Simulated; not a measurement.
# H8Pb3: one candidate of a structure search

Aim: relax a trial structure of H8Pb3 and see where it ends.

Program: an electronic-structure code. Level of theory: DFT PBE, scalar-relativistic, plane waves, PAW. These are calculated values, not measurements.

## 1. The starting structure

It takes space group Pm-3m (No. 221, cubic). The conventional cell has a = 6.315 Å, b = 6.315 Å, c = 6.315 Å, α = 90.00°, β = 90.00°, γ = 90.00°. H (site symmetry 4mm) has 1 H at 0.74 Å as nearest neighbours. Around H (site symmetry m-3m) lie 6 Pb at 3.16 Å. H (site symmetry m-3m) has 6 H at 0.74 Å as nearest neighbours. Around Pb (site symmetry 4/mmm) lie 2 H at 3.16 Å.

As a file:

```xyz
11
Lattice="6.3154 0.0000 0.0000 0.0000 6.3154 0.0000 0.0000 0.0000 6.3154" Properties=species:S:1:pos:R:3 pbc="T T T"
H     5.5773    0.0000    0.0000
H     0.7381    0.0000    0.0000
H     0.0000    5.5773    0.0000
H     0.0000    0.7381    0.0000
H     0.0000    0.0000    5.5773
H     0.0000    0.0000    0.7381
H     3.1577    3.1577    3.1577
H     0.0000    0.0000    0.0000
Pb    0.0000    3.1577    3.1577
Pb    3.1577    0.0000    3.1577
Pb    3.1577    3.1577    0.0000
```

The cell is invented: random cell by space group and Wyckoff sites (Pm-3m, No. 221). The dimensions are guesses.

## 2. A first look at the guess

Contents of input.yaml:

```yaml
crystal:
  lattice:
    - [6.31540557, 0.0, 0.0]
    - [0.0, 6.31540557, 0.0]
    - [0.0, 0.0, 6.31540557]
  atoms:
    - { symbol: H, position: [0.88312387, 0.0, 0.0] }
    - { symbol: H, position: [0.11687613, 0.0, 0.0] }
    - { symbol: H, position: [0.0, 0.88312387, 0.0] }
    - { symbol: H, position: [0.0, 0.11687613, 0.0] }
    - { symbol: H, position: [0.0, 0.0, 0.88312387] }
    - { symbol: H, position: [0.0, 0.0, 0.11687613] }
    - { symbol: H, position: [0.5, 0.5, 0.5] }
    - { symbol: H, position: [0.0, 0.0, 0.0] }
    - { symbol: Pb, position: [0.0, 0.5, 0.5] }
    - { symbol: Pb, position: [0.5, 0.0, 0.5] }
    - { symbol: Pb, position: [0.5, 0.5, 0.0] }
basis:
  ecutwfc: 420
kpoints:
  mp_grid: { grid: [4, 4, 4] }
hamiltonian:
  xc: pbe
scf:
  occupations: { method: gaussian, width: 0.1 }
  lower_state_search: "off"
output:
  forces: true
  stress: true
  eigenvalues: true
```

The run is started by

```bash
> dft run input.yaml --threads 1 --pin off --max-ram 2560MiB --backend cpu --events-out ev --progress --plain --runs-dir out
```

The program printed, cut to the lines that bear on the results:

```text
[...]
SCF converged after 10 iterations
Free energy (F): -35822.653716 eV
[...]
E sigma→0 (E₀):  -35822.630095 eV
Entropy (-TS):   -0.047242 eV (-4.295 meV/atom)
Fermi energy:    1.966200 eV
[...]
--- Forces (eV/Å), atoms counted from 1 ---
  atom   1  H    -12.29881134     0.00000000     0.00000000
  atom   2  H     12.29881134    -0.00000000     0.00000000
  atom   3  H     -0.00000000   -12.29881134     0.00000000
  atom   4  H      0.00000000    12.29881134     0.00000000
  atom   5  H     -0.00000000     0.00000000   -12.29881134
  atom   6  H     -0.00000000    -0.00000000    12.29881134
  atom   7  H      0.00000000     0.00000000     0.00000000
  atom   8  H     -0.00000000    -0.00000000    -0.00000000
[...]
--- Stress (GPa, compression-positive) ---
        6.290003       0.000000      -0.000000
        0.000000       6.290003      -0.000000
       -0.000000      -0.000000       6.290003
  P = ⅓ Tr σ = 6.2900 GPa (62.900 kbar)
--- Band table (eV; the first three rows and the last of 10) ---
[...]
```

Wall time 14 s (1 thread of Arm Neoverse N1, shared host); peak memory 0.5 GiB.

The probe gives pressure 6.3 GPa, largest force 12.30 eV/Å, gap on this mesh none (metal). A guess like this is first relaxed loosely on the coarse mesh.

(Part 1 of 3 ends here.)
